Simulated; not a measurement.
# B: from a guess to a relaxed structure, part 2 of 4

The task: take a trial cell of B to zero force and stress.

DFT PBE, scalar-relativistic, plane waves, PAW.

**3. A loose first relaxation**

File input.yaml:

```yaml
crystal:
  lattice:
    - [1.35224485, -3.22748072, 0.0]
    - [1.35224485, 3.22748072, 0.0]
    - [0.0, 0.0, 3.8196709]
  atoms:
    - { symbol: B, position: [0.5, 0.5, 0.789599] }
    - { symbol: B, position: [0.5, 0.5, 0.210401] }
    - { symbol: B, position: [0.3173019, 0.6826981, 0.5] }
    - { symbol: B, position: [0.6826981, 0.3173019, 0.5] }
basis:
  ecutwfc: 420
kpoints:
  mp_grid: { grid: [6, 6, 4] }
hamiltonian:
  xc: pbe
scf:
  occupations: { method: gaussian, width: 0.1 }
  lower_state_search: "off"
output:
  forces: true
  stress: true
  eigenvalues: true
relax:
  adjacent_minimum: "off"
  f_tol: 0.04
  max_steps: 70
  cell: { stress_tol: 0.4 }
```

Run with:

```bash
$ dft run input.yaml --threads 1 --pin off --max-ram 2560MiB --backend cpu --events-out ev --progress --plain --runs-dir out
```

The log of the run:

```text
Warning: RAYON_NUM_THREADS=1 ignored (pool sized by the plan → 1); use --threads N
Engine: dft, x86_64-unknown-linux-gnu
Pseudopotentials: kind: paw
Pseudopotential: B, paw, valence charge 3, recommended cutoff 420 eV (normal), B.paw
Functional definition: PBE
  parameter kappa = 0.804
  parameter beta = 0.06672455060314922
  exchange = pbe_x(kappa = kappa, mu = beta*pi^2/3)
  correlation = pbe_c(beta = beta)
Crystal: 4 atoms, lattice volume = 33.341 Å³
Basis set: ecut = 420 eV, 651 PW (Γ), exchange–correlation on 48×48×54 points (8 copies of the dense FFT grid, shifted against one another)
Bands: 10, of which v1, the nominal top of the filled ones, is band 6 counted from 1 (5 counted from 0)
Symmetry: 8 space group operations
Space group: Cmmm (ITA 65), of the structure as read, at distance tolerance 3.2e-5 Å
k-points: 39 of 144
Non-local potential: B, projectors of the file, l = 0: 2, l = 1: 2, l = 2: 1
PAW form: soft (Blöchl's): semilocal exchange-correlation on the pseudo side does not see the compensation charge
PAW one-centre angular grid: B, 110 points (default); XC on 64 Gauss nodes
Initial density: superposition of atomic densities (neutral atoms: chi_scale 0, normalization atom), corrected by the library's trained network
Initial wavefunctions: pseudopotential atomic-orbital guess
Functional: x = pbe(κ = 0.804, μ = 0.2195149727645171), c = pbe(β = 0.06672455060314922)
SCF iter   1: F=—  HF=-618.634168 eV  |F-HF|=—  |Δ(HF+E_count)|=         —  Δρ=9.76e-3  dr2=2.32e-2  ethr=1.77e-3  ⟨swp⟩=5.6  Hψ=2447  notcnv=0
preconditioner: auto → none  [metal: Δε(μ)=0.015 eV  Ē_g=9.905 eV  σ=0.100 eV  W_gap=0.08  n_scr=4 (ndim 8)  ℏωp=22.3 eV  f_vac=0.000  D(μ)=2.46/eV (n_scr^D=22)  sad-step TF]
SCF iter   2: F=—  HF=-618.632396 eV  |F-HF|=—  |Δ(HF+E_count)|=   1.77e-3  Δρ=5.78e-3  dr2=9.57e-3  ethr=1.94e-4  ⟨swp⟩=1.0  Hψ=702  notcnv=0
SCF iter   3: F=—  HF=-618.630520 eV  |F-HF|=—  |Δ(HF+E_count)|=   1.88e-3  Δρ=4.25e-4  dr2=5.65e-5  ethr=7.97e-5  ⟨swp⟩=2.7  Hψ=621  notcnv=0
SCF iter   4: F=—  HF=-618.630520 eV  |F-HF|=—  |Δ(HF+E_count)|=   1.87e-7  Δρ=1.28e-4  dr2=6.58e-6  ethr=4.71e-7  ⟨swp⟩=2.1  Hψ=591  notcnv=0
SCF iter   5: F=—  HF=-618.630519 eV  |F-HF|=—  |Δ(HF+E_count)|=   1.26e-6  Δρ=2.07e-5  dr2=1.31e-7  ethr=5.48e-8  ⟨swp⟩=2.6  Hψ=618  notcnv=0
SCF iter   6: F=-618.630519 eV  HF=-618.630519 eV  |F-HF|=2.62e-9  |Δ(HF+E_count)|=   3.71e-8  Δρ=3.68e-6  dr2=2.57e-9  ethr=8.33e-10  ⟨swp⟩=6.1  Hψ=1917  notcnv=0
SCF 1 converged in 6 iterations: F = -618.630519 eV  dr2 = 2.57e-9
relax step   1: F+E_penalty+E_count = -618.63051867 eV  Δ(F+E_penalty+E_count) = +0.000e0 eV  max|allowed force component| = 2.211e0 eV/Å  Δτ_max = 0.0000 Å  P = +33.326 GPa  Ω = 33.341 Å³  (6 SCF iters, dr2 threshold 1.00e-7 eV, accepted)
Crystal: 4 atoms, lattice volume = 35.856 Å³
Basis set: ecut = 420 eV, 691 PW (Γ), exchange–correlation on 48×48×54 points (8 copies of the dense FFT grid, shifted against one another)
Initial density: handed on by an earlier stage of this run
Initial wavefunctions: those handed on with the density
iter 1 solved again at ethr=5.65e-4 eV; its pass at ethr=3.10e-3 eV (dr2=6.78e-2 eV) is discarded
SCF iter   1: F=—  HF=-619.217836 eV  |F-HF|=—  |Δ(HF+E_count)|=         —  Δρ=1.19e-2  dr2=6.70e-2  ethr=5.65e-4  ⟨swp⟩=1.0  Hψ=3219  notcnv=0
preconditioner: auto → none  [metal: Δε(μ)=0.023 eV  Ē_g=9.550 eV  σ=0.100 eV  W_gap=0.13  n_scr=4 (ndim 8)  ℏωp=21.5 eV  f_vac=0.000  D(μ)=2.53/eV (n_scr^D=22)]
SCF iter   2: F=—  HF=-619.198147 eV  |F-HF|=—  |Δ(HF+E_count)|=   1.97e-2  Δρ=3.81e-3  dr2=5.22e-3  ethr=5.58e-4  ⟨swp⟩=2.7  Hψ=731  notcnv=0
SCF iter   3: F=—  HF=-619.197534 eV  |F-HF|=—  |Δ(HF+E_count)|=   6.14e-4  Δρ=1.09e-3  dr2=3.12e-4  ethr=4.35e-5  ⟨swp⟩=2.3  Hψ=606  notcnv=0
SCF iter   4: F=—  HF=-619.197615 eV  |F-HF|=—  |Δ(HF+E_count)|=   8.10e-5  Δρ=2.54e-4  dr2=1.11e-5  ethr=2.60e-6  ⟨swp⟩=2.0  Hψ=622  notcnv=0
iter 5 did not close the SCF: its close was put off for the readings that it lacked (scf_convergence_deferred on its scf_iter line)
SCF iter   5: F=-619.197624 eV  HF=-619.197623 eV  |F-HF|=1.52e-7  |Δ(HF+E_count)|=   8.75e-6  Δρ=2.29e-5  dr2=1.19e-7  ethr=9.25e-8  ⟨swp⟩=2.6  Hψ=610  notcnv=0
SCF iter   6: F=-619.197624 eV  HF=-619.197624 eV  |F-HF|=6.00e-9  |Δ(HF+E_count)|=   1.82e-7  Δρ=4.10e-6  dr2=3.13e-9  ethr=9.89e-10  ⟨swp⟩=3.2  Hψ=2013  notcnv=0
the search or the solves at the SCF's close seem to have found levels that the self-consistency loop had missed (the run counts 1). By its estimate they hold under 1e-12 electrons; where the run keeps them, the occupations were computed again with them
SCF 2 converged in 6 iterations: F = -619.197624 eV  dr2 = 3.13e-9
relax step   2: F+E_penalty+E_count = -619.19762358 eV  Δ(F+E_penalty+E_count) = -5.671e-1 eV  max|allowed force component| = 2.155e0 eV/Å  Δτ_max = 0.0293 Å  P = +16.762 GPa  Ω = 35.856 Å³  energy of the carried Pulay correction = -4.517e-3 eV  (6 SCF iters, dr2 threshold 4.00e-7 eV, accepted)
Crystal: 4 atoms, lattice volume = 37.746 Å³
Basis set: ecut = 420 eV, 727 PW (Γ), exchange–correlation on 48×48×54 points (8 copies of the dense FFT grid, shifted against one another)
iter 1 solved again at ethr=6.24e-4 eV; its pass at ethr=3.10e-3 eV (dr2=7.49e-2 eV) is discarded
SCF iter   1: F=—  HF=-619.669514 eV  |F-HF|=—  |Δ(HF+E_count)|=         —  Δρ=1.22e-2  dr2=7.52e-2  ethr=6.24e-4  ⟨swp⟩=1.0  Hψ=3281  notcnv=0
preconditioner: auto → none  [insulator: Δε(μ)=0.145 eV  Ē_g=9.373 eV  σ=0.100 eV  W_gap=0.69  n_scr=4 (ndim 8)  ℏωp=20.9 eV  f_vac=0.000  D(μ)=0.99/eV (n_scr^D=4)  ε∞_Penn≈6.0]
SCF iter   2: F=—  HF=-619.646747 eV  |F-HF|=—  |Δ(HF+E_count)|=   2.28e-2  Δρ=4.02e-3  dr2=6.16e-3  ethr=6.24e-4  ⟨swp⟩=2.6  Hψ=710  notcnv=0
SCF iter   3: F=—  HF=-619.645784 eV  |F-HF|=—  |Δ(HF+E_count)|=   9.63e-4  Δρ=9.12e-4  dr2=1.78e-4  ethr=5.14e-5  ⟨swp⟩=2.6  Hψ=583  notcnv=0
SCF iter   4: F=—  HF=-619.645860 eV  |F-HF|=—  |Δ(HF+E_count)|=   7.57e-5  Δρ=2.09e-4  dr2=7.68e-6  ethr=1.48e-6  ⟨swp⟩=2.2  Hψ=615  notcnv=0
iter 5 did not close the SCF: its close was put off for the readings that it lacked (scf_convergence_deferred on its scf_iter line)
SCF iter   5: F=-619.645866 eV  HF=-619.645866 eV  |F-HF|=1.67e-7  |Δ(HF+E_count)|=   6.26e-6  Δρ=2.73e-5  dr2=1.57e-7  ethr=6.40e-8  ⟨swp⟩=2.5  Hψ=616  notcnv=0
SCF iter   6: F=-619.645866 eV  HF=-619.645866 eV  |F-HF|=4.11e-9  |Δ(HF+E_count)|=   1.96e-7  Δρ=3.94e-6  dr2=2.73e-9  ethr=1.31e-9  ⟨swp⟩=3.4  Hψ=1961  notcnv=0
SCF 3 converged in 6 iterations: F = -619.645866 eV  dr2 = 2.73e-9
relax step   3: F+E_penalty+E_count = -619.64586631 eV  Δ(F+E_penalty+E_count) = -4.482e-1 eV  max|allowed force component| = 1.587e0 eV/Å  Δτ_max = 0.0583 Å  P = +5.222 GPa  Ω = 37.746 Å³  energy of the carried Pulay correction = -7.704e-3 eV  (6 SCF iters, dr2 threshold 4.00e-7 eV, accepted)
[... from here on, the SCF cycles and remarks between the steps are left out ...]
relax step   4: F+E_penalty+E_count = -619.92743912 eV  Δ(F+E_penalty+E_count) = -2.816e-1 eV  max|allowed force component| = 7.533e-1 eV/Å  Δτ_max = 0.0785 Å  P = -3.233 GPa  Ω = 38.977 Å³  energy of the carried Pulay correction = -9.690e-3 eV  (6 SCF iters, dr2 threshold 4.00e-7 eV, accepted)
relax step   5: F+E_penalty+E_count = -620.15441991 eV  Δ(F+E_penalty+E_count) = -2.270e-1 eV  max|allowed force component| = 1.134e0 eV/Å  Δτ_max = 0.0887 Å  P = -5.166 GPa  Ω = 37.749 Å³  energy of the carried Pulay correction = -7.709e-3 eV  (6 SCF iters, dr2 threshold 4.00e-7 eV, accepted)
relax step   6: F+E_penalty+E_count = -620.29459863 eV  Δ(F+E_penalty+E_count) = -1.402e-1 eV  max|allowed force component| = 8.913e-1 eV/Å  Δτ_max = 0.0500 Å  P = -4.807 GPa  Ω = 36.817 Å³  energy of the carried Pulay correction = -6.160e-3 eV  (6 SCF iters, dr2 threshold 4.00e-7 eV, accepted)
relax step   7: F+E_penalty+E_count = -620.39646864 eV  Δ(F+E_penalty+E_count) = -1.019e-1 eV  max|allowed force component| = 4.686e-1 eV/Å  Δτ_max = 0.0431 Å  P = -0.371 GPa  Ω = 36.513 Å³  energy of the carried Pulay correction = -5.646e-3 eV  (5 SCF iters, dr2 threshold 4.00e-7 eV, accepted)
relax step   8: F+E_penalty+E_count = -620.49003986 eV  Δ(F+E_penalty+E_count) = -9.357e-2 eV  max|allowed force component| = 2.326e-1 eV/Å  Δτ_max = 0.0512 Å  P = +0.669 GPa  Ω = 36.973 Å³  energy of the carried Pulay correction = -6.421e-3 eV  (5 SCF iters, dr2 threshold 4.00e-7 eV, accepted)
relax step   9: F+E_penalty+E_count = -620.55405019 eV  Δ(F+E_penalty+E_count) = -6.401e-2 eV  max|allowed force component| = 3.350e-1 eV/Å  Δτ_max = 0.0359 Å  P = +1.880 GPa  Ω = 36.971 Å³  energy of the carried Pulay correction = -6.418e-3 eV  (6 SCF iters, dr2 threshold 4.00e-7 eV, accepted)
relax step  10: F+E_penalty+E_count = -620.56573073 eV  Δ(F+E_penalty+E_count) = -1.168e-2 eV  max|allowed force component| = 3.544e-1 eV/Å  Δτ_max = 0.0414 Å  P = -1.093 GPa  Ω = 37.949 Å³  energy of the carried Pulay correction = -8.036e-3 eV  (6 SCF iters, dr2 threshold 4.00e-7 eV, accepted)
relax step  11: F+E_penalty+E_count = -620.62661722 eV  Δ(F+E_penalty+E_count) = -6.089e-2 eV  max|allowed force component| = 5.425e-1 eV/Å  Δτ_max = 0.0290 Å  P = -0.676 GPa  Ω = 37.858 Å³  energy of the carried Pulay correction = -7.887e-3 eV  (6 SCF iters, dr2 threshold 4.00e-7 eV, accepted)
relax step  12: F+E_penalty+E_count = -620.62984428 eV  Δ(F+E_penalty+E_count) = -3.227e-3 eV  max|allowed force component| = 6.336e-1 eV/Å  Δτ_max = 0.0423 Å  P = -1.306 GPa  Ω = 37.647 Å³  energy of the carried Pulay correction = -7.540e-3 eV  (6 SCF iters, dr2 threshold 4.00e-7 eV, accepted)
relax step  13: F+E_penalty+E_count = -620.57409306 eV  Δ(F+E_penalty+E_count) = +5.575e-2 eV  max|allowed force component| = 2.289e0 eV/Å  Δτ_max = 0.0416 Å  P = +3.651 GPa  Ω = 36.729 Å³  energy of the carried Pulay correction = -6.011e-3 eV  (6 SCF iters, dr2 threshold 4.00e-7 eV, rejected (line search))
relax step  14: F+E_penalty+E_count = -620.65468470 eV  Δ(F+E_penalty+E_count) = -2.484e-2 eV  max|allowed force component| = 1.912e-1 eV/Å  Δτ_max = 0.0116 Å  P = -0.046 GPa  Ω = 37.295 Å³  energy of the carried Pulay correction = -6.960e-3 eV  (6 SCF iters, accepted)
relax step  15: F+E_penalty+E_count = -620.65630252 eV  Δ(F+E_penalty+E_count) = -1.618e-3 eV  max|allowed force component| = 1.981e-1 eV/Å  Δτ_max = 0.0123 Å  P = +0.025 GPa  Ω = 37.109 Å³  energy of the carried Pulay correction = -6.650e-3 eV  (6 SCF iters, dr2 threshold 4.00e-7 eV, accepted)
relax step  16: F+E_penalty+E_count = -620.65700800 eV  Δ(F+E_penalty+E_count) = -7.055e-4 eV  max|allowed force component| = 3.702e-2 eV/Å  Δτ_max = 0.0025 Å  P = +0.076 GPa  Ω = 37.145 Å³  energy of the carried Pulay correction = -6.710e-3 eV  (6 SCF iters, dr2 threshold 4.00e-7 eV, accepted)
relax step  17: F+E_penalty+E_count = -620.65664919 eV  Δ(F+E_penalty+E_count) = +3.588e-4 eV  max|allowed force component| = 1.236e-1 eV/Å  Δτ_max = 0.0043 Å  P = -0.067 GPa  Ω = 37.280 Å³  energy of the carried Pulay correction = -6.933e-3 eV  (6 SCF iters, dr2 threshold 4.00e-7 eV, rejected (line search))
relax step  18: F+E_penalty+E_count = -620.65716112 eV  Δ(F+E_penalty+E_count) = -1.531e-4 eV  max|allowed force component| = 2.082e-2 eV/Å  Δτ_max = 0.0018 Å  P = -0.033 GPa  Ω = 37.217 Å³  energy of the carried Pulay correction = -6.829e-3 eV  (6 SCF iters, accepted)
relax step  19: F+E_penalty+E_count = -620.72460941 eV  Δ(F+E_penalty+E_count) = -6.745e-2 eV  max|allowed force component| = 1.025e-2 eV/Å  Δτ_max = 0.0000 Å  P = +1.369 GPa  Ω = 37.217 Å³  stress off target by 3.08e0 GPa  SCF on the basis re-selected at this cell (its energy is not comparable with the rows above)  (6 SCF iters)
relax step  20: F+E_penalty+E_count = -620.72651069 eV  Δ(F+E_penalty+E_count) = -1.901e-3 eV  max|allowed force component| = 6.610e-2 eV/Å  Δτ_max = 0.0013 Å  P = -0.447 GPa  Ω = 37.550 Å³  energy of the carried Pulay correction = -6.609e-4 eV  (6 SCF iters, dr2 threshold 4.00e-7 eV, accepted)
relax step  21: F+E_penalty+E_count = -620.72716603 eV  Δ(F+E_penalty+E_count) = -6.553e-4 eV  max|allowed force component| = 1.552e-2 eV/Å  Δτ_max = 0.0007 Å  P = -0.029 GPa  Ω = 37.478 Å³  energy of the carried Pulay correction = -5.130e-4 eV  (6 SCF iters, dr2 threshold 4.00e-7 eV, accepted)
iter 1 solved again at ethr=9.79e-8 eV; its pass at ethr=3.10e-3 eV (dr2=1.17e-5 eV) is discarded
SCF iter   1: F=—  HF=-620.727724 eV  |F-HF|=—  |Δ(HF+E_count)|=         —  Δρ=3.92e-5  dr2=5.68e-8  ethr=9.79e-8  ⟨swp⟩=3.2  Hψ=3524  notcnv=0
preconditioner: auto → none  [metal: Δε(μ)=0.057 eV  Ē_g=9.976 eV  σ=0.100 eV  W_gap=0.31  n_scr=4 (ndim 8)  ℏωp=21.0 eV  f_vac=0.000  D(μ)=1.72/eV (n_scr^D=12)]
SCF iter   2: F=—  HF=-620.727731 eV  |F-HF|=—  |Δ(HF+E_count)|=   7.12e-6  Δρ=2.01e-5  dr2=1.49e-8  ethr=4.74e-10  ⟨swp⟩=2.5  Hψ=620  notcnv=0
iter 3 did not close the SCF: its close was put off for the readings that it lacked (scf_convergence_deferred on its scf_iter line)
SCF iter   3: F=-620.727731 eV  HF=-620.727731 eV  |F-HF|=1.59e-12  |Δ(HF+E_count)|=   1.12e-7  Δρ=3.68e-7  dr2=2.89e-11  ethr=1.24e-10  ⟨swp⟩=2.0  Hψ=622  notcnv=0
iter 4 did not close the SCF: its close was put off for the readings that it lacked (scf_convergence_deferred on its scf_iter line)
SCF iter   4: F=-620.727731 eV  HF=-620.727731 eV  |F-HF|=1.36e-12  |Δ(HF+E_count)|=  4.55e-13  Δρ=9.87e-8  dr2=1.23e-12  ethr=1.00e-12  ⟨swp⟩=1.1  Hψ=392  notcnv=0
iter 5 did not close the SCF: its close was put off for the readings that it lacked (scf_convergence_deferred on its scf_iter line)
SCF iter   5: F=-620.727731 eV  HF=-620.727731 eV  |F-HF|=1.14e-13  |Δ(HF+E_count)|=  1.25e-12  Δρ=1.20e-8  dr2=5.84e-14  ethr=1.00e-12  ⟨swp⟩=1.0  Hψ=390  notcnv=0
iter 6 did not close the SCF: its close was put off for the readings that it lacked (scf_convergence_deferred on its scf_iter line)
SCF iter   6: F=-620.727731 eV  HF=-620.727731 eV  |F-HF|=2.27e-13  |Δ(HF+E_count)|=  1.14e-13  Δρ=2.38e-9  dr2=1.94e-15  ethr=1.00e-12  ⟨swp⟩=1.0  Hψ=390  notcnv=0
SCF iter   7: F=-620.727731 eV  HF=-620.727731 eV  |F-HF|=0.00e0  |Δ(HF+E_count)|=  2.27e-13  Δρ=6.09e-10  dr2=4.03e-17  ethr=1.00e-12  ⟨swp⟩=1.9  Hψ=1197  notcnv=0
SCF 22 converged in 7 iterations: F = -620.727731 eV  dr2 = 4.03e-17
relax step  22: F+E_penalty+E_count = -620.72773128 eV  Δ(F+E_penalty+E_count) = -5.653e-4 eV  max|allowed force component| = 1.533e-2 eV/Å  Δτ_max = 0.0000 Å  P = -0.028 GPa  Ω = 37.478 Å³  stress off target by 1.94e-1 GPa  SCF on the basis re-selected at this cell (its energy is not comparable with the rows above)  (7 SCF iters)
basis re-selected at this cell: Δ(F+E_penalty+E_count) = -5.653e-4 eV, ΔP = +0.001 GPa vs the last step (what re-selecting the basis moved, of the pressure what is left beyond the Pulay correction that the steps carried, after the strain that the cell walked since its last selection, with what the two solves' SCF thresholds leave and, on support functions, any second-order correction that the steps lacked; it is no measure of the basis error at this ecutwfc). This SCF's stress stands 1.94e-1 GPa from its target on what of the cell is left free (relax.cell.stress_tol is 4.00e-1 GPa) and its largest allowed force component is 1.53e-2 eV/Å (relax.f_tol is 4.00e-2 eV/Å): within both
SCF converged after 7 iterations
Free energy (F): -620.727731 eV
Harris-Foulkes:  -620.727731 eV  (|F-HF|=0.00e0)
Internal energy: -620.719152 eV  (E = F + TS)
E sigma→0 (E₀):  -620.723442 eV
Entropy (-TS):   -0.008579 eV (-2.145 meV/atom)
Fermi energy:    5.734452 eV
--- Per-component energies (eV) ---
  E_band       = 3.371459
  E_kinetic    = 188.090857
  E_local      = -151.897083  (includes V_loc(G=0)·N_el)
  E_nonlocal   = 49.329473
  E_hartree    = 38.373834
  E_xc         = -125.198371
  E_vxc        = -148.003596  (∫ρ·V_xc dr)
  E_paw        = -314.591373  (= ΣΔE_a)
  E_vpaw       = -10.895850  (= ΣTr[D̂ρ^β])
  E_aug_tail   = -0.000010  (compensation charges beyond the density's cutoff)
  E_ewald      = -304.826479
  E_smearing   = -0.008579  (= −TS)
  E_closure    = 0.000000  (closes the sum)
  Σ components = -620.727731   (vs F -620.727731, Δ=0.00e0)
--- Forces (eV/Å), atoms counted from 1 ---
  atom   1  B     -0.00000000     0.00000000     0.01532748
  atom   2  B      0.00000000     0.00000000    -0.01532748
  atom   3  B     -0.00000000    -0.00888001     0.00000000
  atom   4  B      0.00000000     0.00888001     0.00000000
  max |Σ_I F_I| component: 1.73e-18 eV/Å
--- Stress (GPa, compression-positive) ---
        0.067036      -0.000000      -0.000000
       -0.000000      -0.194079       0.000000
       -0.000000       0.000000       0.043386
  P = ⅓ Tr σ = -0.0279 GPa (-0.279 kbar)
--- Band table (eV; the first three rows and the last of 39) ---
  k-point 0: bands = ["-7.5251", "-1.1739", "0.1070", "1.0996", "5.0582", "6.0812", "6.4491", "9.5656", "13.8892", "14.3024"]
  k-point 1: bands = ["-6.9808", "-1.0643", "-0.5643", "0.4257", "5.8921", "6.2459", "6.8682", "7.2436", "13.6950", "14.2993"]
  k-point 2: bands = ["-6.1110", "-2.9313", "0.3696", "0.8141", "4.6676", "5.6395", "6.4203", "8.9348", "10.6992", "15.7099"]
  k-point 38: bands = ["-5.2595", "-3.2761", "-2.1484", "0.8904", "5.3881", "5.4838", "10.5383", "11.8849", "12.4951", "12.9347"]
--- Relaxed structure (20 steps of the walk, 18 accepted, 2 SCFs on fresh bases) ---
  F+E_penalty+E_count = -620.72773128 eV   max|allowed force component| = 1.533e-2 eV/Å   (the final SCF, on the basis selected at the relaxed cell)
  cell:  # Å, volume = 37.4780 Å³
    - [1.4509870559743594, -4.022078995659441, -1.5556603026630967e-17]
    - [1.4509870559743594, 4.022078995659441, 1.555660302663101e-17]
    - [6.176946258153708e-32, 1.8410986474823714e-17, 3.210939621353444]
  atoms:
    - { symbol: B, position: [0.5, 0.5, 0.747257124779636] }
    - { symbol: B, position: [0.5, 0.5, 0.25274287522036387] }
    - { symbol: B, position: [0.3057020162062363, 0.6942979837937637, 0.49999999999999994] }
    - { symbol: B, position: [0.6942979837937637, 0.3057020162062363, 0.49999999999999994] }
```

Run time: 22 s. Hardware: 1 thread of Intel Xeon Platinum 8259CL at 2.50GHz (Skylake/Cascade Lake), shared host; peak memory 0.37 GiB.

Step by step:

| step | E - E(step 1) (eV/cell) | largest force component (eV/Å) | pressure (GPa) | volume (Å³) |
| --- | --- | --- | --- | --- |
| 1 | 0.0000 | 2.2110 | 33.33 | 33.34 |
| 2 | -0.5671 | 2.1547 | 16.76 | 35.86 |
| 3 | -1.0153 | 1.5868 | 5.22 | 37.75 |
| 4 | -1.2969 | 0.7533 | -3.23 | 38.98 |
| 5 | -1.5239 | 1.1341 | -5.17 | 37.75 |
| 6 | -1.6641 | 0.8913 | -4.81 | 36.82 |
| 7 | -1.7659 | 0.4686 | -0.37 | 36.51 |
| 8 | -1.8595 | 0.2326 | 0.67 | 36.97 |
| 9 | -1.9235 | 0.3350 | 1.88 | 36.97 |
| 10 | -1.9352 | 0.3544 | -1.09 | 37.95 |
| 11 | -1.9961 | 0.5425 | -0.68 | 37.86 |
| 12 | -1.9993 | 0.6336 | -1.31 | 37.65 |
| 13 | -1.9436 | 2.2887 | 3.65 | 36.73 |
| 14 | -2.0242 | 0.1912 | -0.05 | 37.30 |
| 15 | -2.0258 | 0.1981 | 0.02 | 37.11 |
| 16 | -2.0265 | 0.0370 | 0.08 | 37.15 |
| 17 | -2.0261 | 0.1236 | -0.07 | 37.28 |
| 18 | -2.0266 | 0.0208 | -0.03 | 37.22 |
| 19 | -2.0941 | 0.0103 | 1.37 | 37.22 |
| 20 | -2.0960 | 0.0661 | -0.45 | 37.55 |
| 21 | -2.0966 | 0.0155 | -0.03 | 37.48 |
| 22 | -2.0972 | 0.0153 | -0.03 | 37.48 |

Step 1 is the start. Steps 19, 22 each repeat the geometry before them on a plane-wave basis chosen anew, so the energy can jump there without any move. Steps 13, 17 were tried and not accepted.

Lengths and angles in the start's conventional setting:

|  | before | after | change |
| --- | --- | --- | --- |
| a (Å) | 2.704 | 2.902 | +7.3 % |
| b (Å) | 6.455 | 8.044 | +24.6 % |
| c (Å) | 3.820 | 3.211 | -15.9 % |
| volume (Å³/atom) | 8.34 | 9.37 | +12.4 % |
| shortest distance (Å) | 1.607 | 1.588 | -1.2 % |
| space group (0.01 Å) | Cmmm | Cmmm | same |

Forces and stress were held to the start's 8 operations: a distortion of lower symmetry was not tested.

**4. Coarse relaxation, continued**

The end of the coarse run is made exact in the group found at a tolerance of 0.06 Å and reduced to its primitive cell.

File input.yaml:

```yaml
crystal:
  lattice:
    - [1.450987056, -4.0220789957, 0.0]
    - [1.450987056, 4.0220789957, 0.0]
    - [0.0, 0.0, 3.2109396214]
  atoms:
    - { symbol: B, position: [0.5, 0.5, 0.7472571248] }
    - { symbol: B, position: [0.5, 0.5, 0.2527428752] }
    - { symbol: B, position: [0.3057020162, 0.6942979838, 0.5] }
    - { symbol: B, position: [0.6942979838, 0.3057020162, 0.5] }
basis:
  ecutwfc: 420
kpoints:
  mp_grid: { grid: [6, 6, 6] }
hamiltonian:
  xc: pbe
scf:
  occupations: { method: gaussian, width: 0.1 }
  lower_state_search: "off"
output:
  forces: true
  stress: true
  eigenvalues: true
relax:
  adjacent_minimum: "off"
  f_tol: 0.04
  max_steps: 70
  cell: { stress_tol: 0.4 }
```

Run with:

```bash
$ dft run input.yaml --threads 1 --pin off --max-ram 2560MiB --backend cpu --events-out ev --progress --plain --runs-dir out
```

The log of the run (excerpt; [...] marks lines left out):

```text
[...]
relax step   6: F+E_penalty+E_count = -620.75781693 eV  Δ(F+E_penalty+E_count) = +1.780e-4 eV  max|allowed force component| = 9.672e-3 eV/Å  Δτ_max = 0.0000 Å  P = -0.020 GPa  Ω = 37.319 Å³  stress off target by 1.82e-1 GPa  SCF on the basis re-selected at this cell (its energy is not [...]
SCF converged after 7 iterations
Free energy (F): -620.757817 eV
[...]
E sigma→0 (E₀):  -620.753277 eV
[...]
  cell:  # Å, volume = 37.3195 Å³
    - [1.4422902120368684, -4.071917187127489, 1.3273899183285636e-18]
    - [1.4422902120368684, 4.071917187127489, 1.3273899183285397e-18]
    - [2.9374272252695134e-18, -9.609125791933926e-33, 3.177269184653354]
  atoms:
    - { symbol: B, position: [0.5, 0.5, 0.7472771715236882] }
    - { symbol: B, position: [0.5, 0.5, 0.25272282847631183] }
    - { symbol: B, position: [0.3070701633061784, 0.6929298366938214, 0.5] }
    - { symbol: B, position: [0.6929298366938214, 0.3070701633061784, 0.5] }
```

It took 8.2 s on 1 thread of Intel Xeon Platinum 8259CL at 2.50GHz (Skylake/Cascade Lake), shared host; peak memory 0.38 GiB.

(Part 2 of 4 ends here.)
